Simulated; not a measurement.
A first try at a rigid torsion scan of C2H3FOSi, SMILES O[SiH]1C=C1F, using the DFT code, driven from Python.

Script `torsion_c2h3fosi.py`:
```python
import warnings

import dft as az
from ase import Atoms

warnings.simplefilter("ignore", az.DeckWarning)

atoms = Atoms(["O", "Si", "C", "C", "F", "H", "H", "H"], positions=[
    [-2.1673, 2.1964, 1.23586],
    [0.54329, 0.93918, 1.32997],
    [0.50228, -2.13442, -0.04497],
    [1.93808, -0.4575, -1.43277],
    [1.27271, -0.25624, -3.92151],
    [-3.118, 2.20434, -0.40534],
    [1.87477, 0.91008, 3.82967],
    [-0.67179, -3.50955, -0.69635],
])

first = (
    az.Crystal.molecule_from_ase(atoms).calculation()
    .basis(gaussian="cc-pVDZ")
    .functional("PBE", dispersion="d3bj")
    .relax(force_tolerance=0.02, max_steps=30)
)
atoms.positions = first.run(threads=1).report["positions_ang"]

start = atoms.get_dihedral(2, 1, 0, 5)
energies = {}
for turn in range(0, 360, 40):
    turned = atoms.copy()
    turned.set_dihedral(2, 1, 0, 5, start + turn, indices=[0, 5])
    calc = (
        az.Crystal.molecule_from_ase(turned).calculation()
        .basis(gaussian="cc-pVDZ")
        .functional("PBE", dispersion="d3bj")
    )
    energies[round((start + turn) % 360)] = calc.run(threads=1).report["free_energy_ev"]
floor = min(energies.values())
print("dihedral C2-Si1-O0-H5 (deg)   E - E(min) (kcal/mol)")
for angle, e in sorted(energies.items()):
    print(f"{angle:8d} {23.060548 * (e - floor):14.3f}  " + "#" * int(30 * (e - floor) / max(max(energies.values()) - floor, 1e-9)))
```

`python torsion_c2h3fosi.py` gives:
```text
Traceback (most recent call last):
  File "torsion_c2h3fosi.py", line 25, in <module>
    atoms.positions = first.run(threads=1).report["positions_ang"]
                      ~~~~~~~~~^^^^^^^^^^^
  ...
dft.NonConvergedError: geometry relaxation did not converge after 30 steps: max|allowed force component| = 4.78e-1 eV/Å (threshold 2.0e-2). Raise `relax.max_steps` over both its present limit and 30, loosen `relax.f_tol`, or start from a geometry closer to equilibrium. Where this run's directory can be resumed (`checkpoint.write`), a resume goes on for up to `relax.max_steps` more
```
(Library frames cut from the traceback.)

Find the fault and give the corrected script.

The fault: lengths in bohr are read as angstrom. Mended:

The script, `torsion_c2h3fosi.py`:
```python
import warnings

import dft as az
from ase import Atoms

warnings.simplefilter("ignore", az.DeckWarning)

atoms = Atoms(["O", "Si", "C", "C", "F", "H", "H", "H"], positions=[
    [-1.1469, 1.1623, 0.654],
    [0.2875, 0.497, 0.7038],
    [0.2658, -1.1295, -0.0238],
    [1.0256, -0.2421, -0.7582],
    [0.6735, -0.1356, -2.0752],
    [-1.65, 1.1665, -0.2145],
    [0.9921, 0.4816, 2.0266],
    [-0.3555, -1.8572, -0.3685],
])

first = (
    az.Crystal.molecule_from_ase(atoms).calculation()
    .basis(gaussian="cc-pVDZ")
    .functional("PBE", dispersion="d3bj")
    .relax(force_tolerance=0.02, max_steps=80)
)
atoms.positions = first.run(threads=1).report["positions_ang"]

start = atoms.get_dihedral(2, 1, 0, 5)
energies = {}
for turn in range(0, 360, 40):
    turned = atoms.copy()
    turned.set_dihedral(2, 1, 0, 5, start + turn, indices=[0, 5])
    calc = (
        az.Crystal.molecule_from_ase(turned).calculation()
        .basis(gaussian="cc-pVDZ")
        .functional("PBE", dispersion="d3bj")
    )
    energies[round((start + turn) % 360)] = calc.run(threads=1).report["free_energy_ev"]
floor = min(energies.values())
print("dihedral C2-Si1-O0-H5 (deg)   E - E(min) (kcal/mol)")
for angle, e in sorted(energies.items()):
    print(f"{angle:8d} {23.060548 * (e - floor):14.3f}  " + "#" * int(30 * (e - floor) / max(max(energies.values()) - floor, 1e-9)))
```

The mended script runs so:

```console
$ python torsion_c2h3fosi.py
dihedral C2-Si1-O0-H5 (deg)   E - E(min) (kcal/mol)
      11          1.578  ##########
      51          4.051  ############################
      91          4.324  ##############################
     131          3.234  ######################
     171          3.086  #####################
     211          4.012  ###########################
     251          3.848  ##########################
     291          1.548  ##########
     331          0.000
```

The scan is rigid and the energies are electronic, in a modest basis. With rigid groups the curve can differ much from the relaxed path, the start wasn't checked as a minimum of this torsion, and equivalent turns needn't return to the same energy. Timing: 54 s on 1 thread of Arm Neoverse V1 (shared host), peak memory 0.22 GiB.
